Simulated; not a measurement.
**Ta3Sb: a trial structure relaxed**

Where does Ta3Sb go from the start given, Li3N type (P6/mmm, No. 191)?

Program: an electronic-structure code. Level of theory: DFT PBE, scalar-relativistic, plane waves, PAW. These are calculated values, not measurements.

## 1. The structure to begin with

Symmetry: P6/mmm, No. 191, hexagonal system. The conventional cell has a = 4.340 Å, b = 4.340 Å, c = 4.581 Å, α = 90.00°, β = 90.00°, γ = 120.00°. Around Ta (site symmetry 6/mmm) lie 2 Sb at 2.29 Å. Around Ta (site symmetry -6m2) lie 3 Sb at 2.51 Å and 3 Ta at 2.51 Å. Around Sb (site symmetry 6/mmm) lie 8 Ta at 2.29 to 2.51 Å.

As a file:

```
Ta Sb
1.0
     4.34030    0.00000    0.00000
    -2.17015    3.75881    0.00000
     0.00000    0.00000    4.58074
Ta Sb
3 1
Direct
  0.00000 0.00000 0.50000
  0.33333 0.66667 0.00000
  0.66667 0.33333 0.00000
  0.00000 0.00000 0.00000
```

## 2. Quick check of gap, pressure and forces

The input, input.yaml:

```yaml
crystal:
  lattice:
    - [4.3403007685, 0.0, 0.0]
    - [-2.1701503842, 3.7588107256, 0.0]
    - [0.0, 0.0, 4.5807370635]
  atoms:
    - { symbol: Ta, position: [0.0, 0.0, 0.5] }
    - { symbol: Ta, position: [0.3333333333, 0.6666666667, 0.0] }
    - { symbol: Ta, position: [0.6666666667, 0.3333333333, 0.0] }
    - { symbol: Sb, position: [0.0, 0.0, 0.0] }
basis:
  ecutwfc: 420
kpoints:
  mp_grid: { grid: [6, 6, 4] }
hamiltonian:
  xc: pbe
scf:
  occupations: { method: gaussian, width: 0.1 }
  lower_state_search: "off"
output:
  forces: true
  stress: true
  eigenvalues: true
```

Started as:

```
$ dft run input.yaml --threads 1 --pin off --max-ram 2560MiB --backend cpu --events-out ev --progress --plain --runs-dir out
```

Standard output, shortened:

```text
Warning: RAYON_NUM_THREADS=1 ignored (pool sized by the plan → 1); use --threads N
[...]
Pseudopotentials: kind: paw
Pseudopotential: Ta, paw, valence charge 13, recommended cutoff 420 eV (normal), Ta.paw
Pseudopotential: Sb, paw, valence charge 15, recommended cutoff 420 eV (normal), Sb.paw
Functional definition: PBE
[...]
Crystal: 4 atoms, lattice volume = 74.732 Å³
Basis set: ecut = 420 eV, 1461 PW (Γ), exchange–correlation on 60×60×64 points (8 copies of the dense FFT grid, shifted against one another)
Bands: 33, of which v1, the nominal top of the filled ones, is band 27 counted from 1 (26 counted from 0)
Symmetry: 24 space group operations
Space group: P6/mmm (ITA 191), of the structure as read, at distance tolerance 4.2e-5 Å
k-points: 21 of 144
[...]
SCF iter   1: F=—  HF=-36269.827809 eV  |F-HF|=—  |Δ(HF+E_count)|=         —  Δρ=1.63e-2  dr2=2.27e-1  ethr=1.77e-3  ⟨swp⟩=6.0  Hψ=2899  notcnv=0
[...]
SCF iter   7: F=-36269.785850 eV  HF=-36269.785850 eV  |F-HF|=7.69e-9  |Δ(HF+E_count)|=   1.06e-7  Δρ=7.10e-6  dr2=5.26e-8  ethr=1.85e-10  ⟨swp⟩=9.4  Hψ=3158  notcnv=0
[...]
SCF converged after 7 iterations
Free energy (F): -36269.785850 eV
[...]
E sigma→0 (E₀):  -36269.775136 eV
Entropy (-TS):   -0.021428 eV (-5.357 meV/atom)
Fermi energy:    18.110376 eV
[...]
--- Forces (eV/Å), atoms counted from 1 ---
  atom   1  Ta     0.00000000    -0.00000000     0.00000000
  atom   2  Ta     0.00000000     0.00000000    -0.00000000
  atom   3  Ta     0.00000000    -0.00000000     0.00000000
  atom   4  Sb    -0.00000000    -0.00000000     0.00000000
[...]
--- Stress (GPa, compression-positive) ---
       69.586260       0.000000      -0.000000
       -0.000000      69.586260       0.000000
       -0.000000       0.000000      75.844162
  P = ⅓ Tr σ = 71.6722 GPa (716.722 kbar)
--- Band table (eV; the first three rows and the last of 21) ---
[...]
```

It took 3.7 s on 1 thread of Arm Neoverse V1, shared host; peak memory 0.34 GiB.

The probe gives pressure 71.7 GPa, largest force 0.00 eV/Å, gap on this mesh none (metal). Stress or forces are large, so a loose relaxation on a coarse mesh comes first.

## 3. A loose first relaxation

input.yaml, as its differences from that of step 2:

```diff
@@ -23 +23,6 @@
   eigenvalues: true
+relax:
+  adjacent_minimum: "off"
+  f_tol: 0.04
+  max_steps: 70
+  cell: { stress_tol: 0.4 }
```

Started as:

```
$ dft run input.yaml --threads 1 --pin off --max-ram 2560MiB --backend cpu --events-out ev --progress --plain --runs-dir out
```

Standard output:

```text
Warning: RAYON_NUM_THREADS=1 ignored (pool sized by the plan → 1); use --threads N
Engine: dft, aarch64-unknown-linux-gnu
[... 4 set-up lines as earlier in the session ...]
  parameter kappa = 0.804
  parameter beta = 0.06672455060314922
  exchange = pbe_x(kappa = kappa, mu = beta*pi^2/3)
  correlation = pbe_c(beta = beta)
Crystal: 4 atoms, lattice volume = 74.732 Å³
Basis set: ecut = 420 eV, 1461 PW (Γ), exchange–correlation on 60×60×64 points (8 copies of the dense FFT grid, shifted against one another)
Bands: 33, of which v1, the nominal top of the filled ones, is band 27 counted from 1 (26 counted from 0)
[... 2 set-up lines as earlier in the session ...]
k-points: 21 of 144
Non-local potential: Ta, projectors of the file, l = 0: 3, l = 1: 2, l = 2: 2, l = 3: 1
Non-local potential: Sb, projectors of the file, l = 0: 2, l = 1: 2, l = 2: 2, l = 3: 2
PAW form: soft (Blöchl's): semilocal exchange-correlation on the pseudo side does not see the compensation charge
PAW one-centre angular grid: Ta, 590 points (default); XC on 64 Gauss nodes
PAW one-centre angular grid: Sb, 590 points (default); XC on 64 Gauss nodes
Initial density: superposition of atomic densities (neutral atoms: chi_scale 0, normalization atom), corrected by the library's trained network
Initial wavefunctions: pseudopotential atomic-orbital guess
Functional: x = pbe(κ = 0.804, μ = 0.2195149727645171), c = pbe(β = 0.06672455060314922)
SCF iter   1: F=—  HF=-36269.827805 eV  |F-HF|=—  |Δ(HF+E_count)|=         —  Δρ=1.63e-2  dr2=2.27e-1  ethr=1.77e-3  ⟨swp⟩=6.0  Hψ=2899  notcnv=0
preconditioner: auto → Kerker (q_TF=auto, 2.584 Å⁻¹)  [metal: Δε(μ)=0.059 eV  Ē_g=5.912 eV  σ=0.100 eV  W_gap=0.30  n_scr=20 (ndim 8)  ℏωp=19.2 eV  f_vac=0.000  D(μ)=3.91/eV (n_scr^D=28)]
SCF iter   2: F=—  HF=-36269.798283 eV  |F-HF|=—  |Δ(HF+E_count)|=   2.95e-2  Δρ=8.97e-3  dr2=7.07e-2  ethr=4.20e-4  ⟨swp⟩=1.0  Hψ=861  notcnv=0
SCF iter   3: F=—  HF=-36269.785850 eV  |F-HF|=—  |Δ(HF+E_count)|=   1.24e-2  Δρ=9.84e-4  dr2=7.50e-4  ethr=1.31e-4  ⟨swp⟩=2.1  Hψ=843  notcnv=0
SCF iter   4: F=—  HF=-36269.785841 eV  |F-HF|=—  |Δ(HF+E_count)|=   9.66e-6  Δρ=1.95e-4  dr2=5.76e-5  ethr=1.39e-6  ⟨swp⟩=2.7  Hψ=1220  notcnv=0
SCF iter   5: F=—  HF=-36269.785851 eV  |F-HF|=—  |Δ(HF+E_count)|=   1.05e-5  Δρ=5.96e-5  dr2=5.66e-6  ethr=1.07e-7  ⟨swp⟩=2.0  Hψ=947  notcnv=0  defer=6
SCF iter   6: F=—  HF=-36269.785850 eV  |F-HF|=—  |Δ(HF+E_count)|=   1.37e-6  Δρ=2.26e-5  dr2=5.50e-7  ethr=1.05e-8  ⟨swp⟩=2.0  Hψ=978  notcnv=0  defer=6
SCF iter   7: F=-36269.785850 eV  HF=-36269.785850 eV  |F-HF|=7.57e-9  |Δ(HF+E_count)|=   1.06e-7  Δρ=7.09e-6  dr2=5.24e-8  ethr=1.85e-10  ⟨swp⟩=9.4  Hψ=3150  notcnv=0
SCF 1 converged in 7 iterations: F = -36269.785850 eV  dr2 = 5.24e-8
relax step   1: F+E_penalty+E_count = -36269.78584956 eV  Δ(F+E_penalty+E_count) = +0.000e0 eV  max|allowed force component| = 1.110e-16 eV/Å  Δτ_max = 0.0000 Å  P = +71.672 GPa  Ω = 74.732 Å³  (7 SCF iters, dr2 threshold 1.00e-7 eV, accepted)
Crystal: 4 atoms, lattice volume = 85.358 Å³
Basis set: ecut = 420 eV, 1631 PW (Γ), exchange–correlation on 60×60×64 points (8 copies of the dense FFT grid, shifted against one another)
Initial density: handed on by an earlier stage of this run
Initial wavefunctions: those handed on with the density
iter 1 solved again at ethr=1.20e-3 eV; its pass at ethr=3.10e-3 eV (dr2=6.46e-1 eV) is discarded
SCF iter   1: F=—  HF=-36273.181153 eV  |F-HF|=—  |Δ(HF+E_count)|=         —  Δρ=1.44e-2  dr2=6.45e-1  ethr=1.20e-3  ⟨swp⟩=1.0  Hψ=4075  notcnv=0
preconditioner: auto → Kerker (q_TF=auto, 2.528 Å⁻¹)  [metal: Δε(μ)=0.044 eV  Ē_g=5.258 eV  σ=0.100 eV  W_gap=0.24  n_scr=20 (ndim 8)  ℏωp=18.0 eV  f_vac=0.000  D(μ)=4.61/eV (n_scr^D=52)]
SCF iter   2: F=—  HF=-36273.124288 eV  |F-HF|=—  |Δ(HF+E_count)|=   5.69e-2  Δρ=7.39e-3  dr2=1.71e-1  ethr=1.19e-3  ⟨swp⟩=1.1  Hψ=696  notcnv=0
SCF iter   3: F=—  HF=-36273.097818 eV  |F-HF|=—  |Δ(HF+E_count)|=   2.65e-2  Δρ=1.58e-3  dr2=6.12e-3  ethr=3.16e-4  ⟨swp⟩=2.0  Hψ=777  notcnv=0
SCF iter   4: F=—  HF=-36273.096114 eV  |F-HF|=—  |Δ(HF+E_count)|=   1.70e-3  Δρ=5.77e-4  dr2=6.44e-4  ethr=1.13e-5  ⟨swp⟩=2.0  Hψ=864  notcnv=0
SCF iter   5: F=—  HF=-36273.096026 eV  |F-HF|=—  |Δ(HF+E_count)|=   8.72e-5  Δρ=1.35e-4  dr2=1.58e-5  ethr=1.19e-6  ⟨swp⟩=2.1  Hψ=935  notcnv=0
SCF iter   6: F=—  HF=-36273.095994 eV  |F-HF|=—  |Δ(HF+E_count)|=   3.28e-5  Δρ=4.11e-5  dr2=2.63e-6  ethr=2.92e-8  ⟨swp⟩=2.0  Hψ=983  notcnv=0
SCF iter   7: F=-36273.095994 eV  HF=-36273.095994 eV  |F-HF|=1.50e-8  |Δ(HF+E_count)|=   7.55e-8  Δρ=1.07e-5  dr2=1.29e-7  ethr=7.41e-10  ⟨swp⟩=5.0  Hψ=2930  notcnv=0
SCF 2 converged in 7 iterations: F = -36273.095994 eV  dr2 = 1.29e-7
relax step   2: F+E_penalty+E_count = -36273.09599350 eV  Δ(F+E_penalty+E_count) = -3.310e0 eV  max|allowed force component| = 2.174e-16 eV/Å  Δτ_max = 0.0000 Å  P = +31.906 GPa  Ω = 85.358 Å³  energy of the carried Pulay correction = -5.911e-3 eV  (7 SCF iters, dr2 threshold 4.00e-7 eV, accepted)
Crystal: 4 atoms, lattice volume = 96.323 Å³
Basis set: ecut = 420 eV, 1895 PW (Γ), exchange–correlation on 60×60×64 points (8 copies of the dense FFT grid, shifted against one another)
iter 1 solved again at ethr=1.25e-3 eV; its pass at ethr=3.10e-3 eV (dr2=6.77e-1 eV) is discarded
SCF iter   1: F=—  HF=-36274.490882 eV  |F-HF|=—  |Δ(HF+E_count)|=         —  Δρ=1.34e-2  dr2=6.77e-1  ethr=1.25e-3  ⟨swp⟩=1.0  Hψ=4082  notcnv=0
preconditioner: auto → Kerker (q_TF=auto, 2.477 Å⁻¹)  [metal: Δε(μ)=0.053 eV  Ē_g=4.770 eV  σ=0.100 eV  W_gap=0.27  n_scr=20 (ndim 8)  ℏωp=16.9 eV  f_vac=0.000  D(μ)=4.27/eV (n_scr^D=28)]
SCF iter   2: F=—  HF=-36274.439086 eV  |F-HF|=—  |Δ(HF+E_count)|=   5.18e-2  Δρ=6.36e-3  dr2=1.55e-1  ethr=1.25e-3  ⟨swp⟩=1.0  Hψ=693  notcnv=0
SCF iter   3: F=—  HF=-36274.419993 eV  |F-HF|=—  |Δ(HF+E_count)|=   1.91e-2  Δρ=1.22e-3  dr2=4.56e-3  ethr=2.87e-4  ⟨swp⟩=1.8  Hψ=754  notcnv=0
SCF iter   4: F=—  HF=-36274.418938 eV  |F-HF|=—  |Δ(HF+E_count)|=   1.05e-3  Δρ=4.93e-4  dr2=6.15e-4  ethr=8.45e-6  ⟨swp⟩=2.0  Hψ=858  notcnv=0
SCF iter   5: F=—  HF=-36274.418849 eV  |F-HF|=—  |Δ(HF+E_count)|=   8.94e-5  Δρ=1.30e-4  dr2=1.71e-5  ethr=1.14e-6  ⟨swp⟩=2.0  Hψ=880  notcnv=0
SCF iter   6: F=—  HF=-36274.418754 eV  |F-HF|=—  |Δ(HF+E_count)|=   9.48e-5  Δρ=4.57e-5  dr2=3.76e-6  ethr=3.16e-8  ⟨swp⟩=2.0  Hψ=1008  notcnv=0  defer=1
SCF iter   7: F=-36274.418754 eV  HF=-36274.418754 eV  |F-HF|=9.02e-10  |Δ(HF+E_count)|=   1.63e-7  Δρ=1.16e-5  dr2=1.85e-7  ethr=7.41e-10  ⟨swp⟩=5.2  Hψ=2913  notcnv=0
the search or the solves at the SCF's close seem to have found levels that the self-consistency loop had missed (the run counts 1). By its estimate they hold under 1e-12 electrons; where the run keeps them, the occupations were computed again with them
SCF 3 converged in 7 iterations: F = -36274.418754 eV  dr2 = 1.85e-7
relax step   3: F+E_penalty+E_count = -36274.41875399 eV  Δ(F+E_penalty+E_count) = -1.323e0 eV  max|allowed force component| = 7.401e-17 eV/Å  Δτ_max = 0.0000 Å  P = +8.725 GPa  Ω = 96.323 Å³  energy of the carried Pulay correction = -1.123e-2 eV  (7 SCF iters, dr2 threshold 4.00e-7 eV, accepted)
[... 12 lines left out ...]
relax step   4: F+E_penalty+E_count = -36274.58473049 eV  Δ(F+E_penalty+E_count) = -1.660e-1 eV  max|allowed force component| = 1.804e-16 eV/Å  Δτ_max = 0.0000 Å  P = -1.246 GPa  Ω = 104.103 Å³  energy of the carried Pulay correction = -1.457e-2 eV  (6 SCF iters, dr2 threshold 4.00e-7 eV, accepted)
[... 12 lines left out ...]
relax step   5: F+E_penalty+E_count = -36274.59135439 eV  Δ(F+E_penalty+E_count) = -6.624e-3 eV  max|allowed force component| = 1.295e-16 eV/Å  Δτ_max = 0.0000 Å  P = -0.071 GPa  Ω = 102.953 Å³  energy of the carried Pulay correction = -1.411e-2 eV  (6 SCF iters, dr2 threshold 4.00e-7 eV, accepted)
[... 12 lines left out ...]
relax step   6: F+E_penalty+E_count = -36274.61792105 eV  Δ(F+E_penalty+E_count) = -2.657e-2 eV  max|allowed force component| = 1.480e-16 eV/Å  Δτ_max = 0.0000 Å  P = +0.161 GPa  Ω = 102.953 Å³  stress off target by 4.69e-1 GPa  SCF on the basis re-selected at this cell (its energy is not comparable with the rows above)  (6 SCF iters)
[... 14 lines left out ...]
relax step   7: F+E_penalty+E_count = -36274.61812662 eV  Δ(F+E_penalty+E_count) = -2.056e-4 eV  max|allowed force component| = 1.249e-16 eV/Å  Δτ_max = 0.0000 Å  P = +0.011 GPa  Ω = 103.112 Å³  energy of the carried Pulay correction = -4.603e-5 eV  (6 SCF iters, dr2 threshold 4.00e-7 eV, accepted)
iter 1 solved again at ethr=6.65e-8 eV; its pass at ethr=3.10e-3 eV (dr2=3.59e-5 eV) is discarded
SCF iter   1: F=—  HF=-36274.618118 eV  |F-HF|=—  |Δ(HF+E_count)|=         —  Δρ=6.60e-5  dr2=9.42e-8  ethr=6.65e-8  ⟨swp⟩=3.8  Hψ=4706  notcnv=0
SCF iter   2: F=—  HF=-36274.618161 eV  |F-HF|=—  |Δ(HF+E_count)|=   4.34e-5  Δρ=3.34e-5  dr2=2.41e-8  ethr=1.75e-10  ⟨swp⟩=2.5  Hψ=1282  notcnv=0
iter 3 did not close the SCF: its close was put off for the readings that it lacked (scf_convergence_deferred on its scf_iter line)
SCF iter   3: F=-36274.618169 eV  HF=-36274.618169 eV  |F-HF|=4.00e-10  |Δ(HF+E_count)|=   7.94e-6  Δρ=3.96e-7  dr2=9.61e-11  ethr=4.46e-11  ⟨swp⟩=1.0  Hψ=693  notcnv=0
iter 4 did not close the SCF: its close was put off for the readings that it lacked (scf_convergence_deferred on its scf_iter line)
SCF iter   4: F=-36274.618169 eV  HF=-36274.618169 eV  |F-HF|=7.28e-12  |Δ(HF+E_count)|=  4.51e-10  Δρ=1.29e-7  dr2=2.16e-11  ethr=1.00e-12  ⟨swp⟩=1.7  Hψ=766  notcnv=0
iter 5 did not close the SCF: its close was put off for the readings that it lacked (scf_convergence_deferred on its scf_iter line)
SCF iter   5: F=-36274.618169 eV  HF=-36274.618169 eV  |F-HF|=0.00e0  |Δ(HF+E_count)|=  7.28e-12  Δρ=4.43e-8  dr2=2.90e-12  ethr=1.00e-12  ⟨swp⟩=1.0  Hψ=693  notcnv=0
iter 6 did not close the SCF: its close was put off for the readings that it lacked (scf_convergence_deferred on its scf_iter line)
SCF iter   6: F=-36274.618169 eV  HF=-36274.618169 eV  |F-HF|=7.28e-12  |Δ(HF+E_count)|=  7.28e-12  Δρ=1.61e-8  dr2=1.71e-13  ethr=1.00e-12  ⟨swp⟩=1.0  Hψ=693  notcnv=0
SCF iter   7: F=-36274.618169 eV  HF=-36274.618169 eV  |F-HF|=0.00e0  |Δ(HF+E_count)|=    0.00e0  Δρ=7.19e-9  dr2=2.97e-14  ethr=1.00e-12  ⟨swp⟩=1.1  Hψ=1472  notcnv=0
SCF 8 converged in 7 iterations: F = -36274.618169 eV  dr2 = 2.97e-14
relax step   8: F+E_penalty+E_count = -36274.61816941 eV  Δ(F+E_penalty+E_count) = -4.279e-5 eV  max|allowed force component| = 4.163e-17 eV/Å  Δτ_max = 0.0000 Å  P = +0.011 GPa  Ω = 103.112 Å³  stress off target by 1.18e-2 GPa  SCF on the basis re-selected at this cell (its energy is not comparable with the rows above)  (7 SCF iters)
basis re-selected at this cell: Δ(F+E_penalty+E_count) = -4.279e-5 eV, ΔP = -0.000 GPa vs the last step (what re-selecting the basis moved, of the pressure what is left beyond the Pulay correction that the steps carried, after the strain that the cell walked since its last selection, with what the two solves' SCF thresholds leave and, on support functions, any second-order correction that the steps lacked; it is no measure of the basis error at this ecutwfc). This SCF's stress stands 1.18e-2 GPa from its target on what of the cell is left free (relax.cell.stress_tol is 4.00e-1 GPa) and its largest allowed force component is 4.16e-17 eV/Å (relax.f_tol is 4.00e-2 eV/Å): within both
SCF converged after 7 iterations
Free energy (F): -36274.618169 eV
Harris-Foulkes:  -36274.618169 eV  (|F-HF|=0.00e0)
Internal energy: -36274.607327 eV  (E = F + TS)
E sigma→0 (E₀):  -36274.612748 eV
Entropy (-TS):   -0.010843 eV (-2.711 meV/atom)
Fermi energy:    12.269528 eV
--- Per-component energies (eV) ---
  E_band       = -725.692429
  E_kinetic    = 1303.628969
  E_local      = -4758.460374  (includes V_loc(G=0)·N_el)
  E_nonlocal   = 409.280012
  E_hartree    = 1930.892022
  E_xc         = -789.367481
  E_vxc        = -702.621134  (∫ρ·V_xc dr)
  E_paw        = -29768.709626  (= ΣΔE_a)
  E_vpaw       = -839.304404  (= ΣTr[D̂ρ^β])
  E_aug_tail   = 0.000448  (compensation charges beyond the density's cutoff)
  E_ewald      = -4601.871296
  E_smearing   = -0.010843  (= −TS)
  E_closure    = -0.000000  (closes the sum)
  Σ components = -36274.618169   (vs F -36274.618169, Δ=0.00e0)
--- Forces (eV/Å), atoms counted from 1 ---
  atom   1  Ta     0.00000000     0.00000000     0.00000000
  atom   2  Ta     0.00000000    -0.00000000     0.00000000
  atom   3  Ta    -0.00000000     0.00000000    -0.00000000
  atom   4  Sb     0.00000000     0.00000000     0.00000000
  max |Σ_I F_I| component: 5.55e-17 eV/Å
--- Stress (GPa, compression-positive) ---
        0.011287       0.000000      -0.000000
        0.000000       0.011287      -0.000000
       -0.000000      -0.000000       0.011799
  P = ⅓ Tr σ = 0.0115 GPa (0.115 kbar)
--- Band table (eV; the first three rows and the last of 21) ---
  k-point 0: bands = ["-56.7003", "-55.4947", "-55.3801", "-23.2181", "-23.2181", "-23.0051", "-22.3265", "-22.3265", "-22.1809", "-22.0044", "-21.6073", "-21.6073", "-16.9670", "-16.8716", "-16.8716", "-16.8478", "-16.8478", "0.4699", "7.9407", "7.9407", "9.0477", "9.6058", "11.3305", "11.5591", "11.5591", "11.7614", "11.7614", "11.8992", "11.8992", "12.9945", "12.9945", "13.9523", "15.3127"]
  k-point 1: bands = ["-56.7002", "-55.4947", "-55.3801", "-23.2187", "-23.2187", "-23.0274", "-22.3265", "-22.3265", "-22.1823", "-22.0045", "-21.6074", "-21.6074", "-16.9261", "-16.8716", "-16.8716", "-16.8453", "-16.8453", "0.7317", "7.7040", "7.7557", "7.7557", "9.7432", "11.1618", "11.1618", "12.1562", "12.1562", "12.2415", "12.3967", "12.3967", "13.3113", "13.3113", "13.6814", "14.2305"]
  k-point 2: bands = ["-56.7000", "-55.4947", "-55.3801", "-23.2193", "-23.2193", "-23.0495", "-22.3265", "-22.3265", "-22.1836", "-22.0047", "-21.6076", "-21.6076", "-16.8854", "-16.8716", "-16.8716", "-16.8428", "-16.8428", "1.0489", "6.6112", "7.5961", "7.5961", "10.4513", "10.9052", "10.9052", "11.9931", "12.5038", "12.5038", "12.8435", "13.3333", "13.3333", "13.6058", "13.6058", "13.7105"]
  k-point 20: bands = ["-56.7000", "-55.4376", "-55.4376", "-23.2212", "-23.2212", "-23.0505", "-22.4224", "-22.0946", "-22.0946", "-21.9668", "-21.9668", "-21.4973", "-16.9041", "-16.9041", "-16.8684", "-16.8416", "-16.8416", "2.0287", "6.6127", "7.2882", "7.2882", "10.9803", "10.9803", "11.1066", "11.1066", "11.2489", "11.4521", "12.6705", "12.6705", "12.7408", "12.7408", "14.0471", "14.5878"]
--- Relaxed structure (6 steps of the walk, 6 accepted, 2 SCFs on fresh bases) ---
  F+E_penalty+E_count = -36274.61816941 eV   max|allowed force component| = 4.163e-17 eV/Å   (the final SCF, on the basis selected at the relaxed cell)
  cell:  # Å, volume = 103.1118 Å³
    - [4.789607675982126, -3.185572646346713e-11, 1.6388938951187854e-32]
    - [-2.3948038379634746, 4.147921921577395, -1.1860936471494288e-32]
    - [1.2828623520101283e-32, -4.468200845096501e-33, 5.19012781420856]
  atoms:
    - { symbol: Ta, position: [3.106109604784585e-34, -5.177147392110562e-35, 0.5] }
    - { symbol: Ta, position: [0.3333333333333333, 0.6666666666666667, 1.4715437083404478e-34] }
    - { symbol: Ta, position: [0.6666666666666666, 0.3333333333333333, 3.503675496048759e-35] }
    - { symbol: Sb, position: [-3.8242862121596652e-34, 1.5958423404988595e-34, -2.0321317877082382e-34] }
```

It took 33 s on 1 thread of Arm Neoverse V1, shared host; peak memory 0.4 GiB.

Step by step:

| step | E - E(step 1) (eV/cell) | largest force component (eV/Å) | pressure (GPa) | volume (Å³) |
| --- | --- | --- | --- | --- |
| 1 | 0.0000 | 0.0000 | 71.67 | 74.73 |
| 2 | -3.3101 | 0.0000 | 31.91 | 85.36 |
| 3 | -4.6329 | 0.0000 | 8.73 | 96.32 |
| 4 | -4.7989 | 0.0000 | -1.25 | 104.10 |
| 5 | -4.8055 | 0.0000 | -0.07 | 102.95 |
| 6 | -4.8321 | 0.0000 | 0.16 | 102.95 |
| 7 | -4.8323 | 0.0000 | 0.01 | 103.11 |
| 8 | -4.8323 | 0.0000 | 0.01 | 103.11 |

Step 1 is the start. Steps 6, 8 each repeat the geometry before them on a plane-wave basis chosen anew, so the energy can jump there without any move.

|  | before | after | change |
| --- | --- | --- | --- |
| a (Å) | 4.340 | 4.790 | +10.4 % |
| b (Å) | 4.340 | 4.790 | +10.4 % |
| c (Å) | 4.581 | 5.190 | +13.3 % |
| volume (Å³/atom) | 18.68 | 25.78 | +38.0 % |
| shortest distance (Å) | 2.290 | 2.595 | +13.3 % |
| space group (0.01 Å) | P6/mmm | P6/mmm | same |

The run keeps the 24 symmetry operations of the start, so it could not have lowered the symmetry.

(Continued in part 2 of 2.)
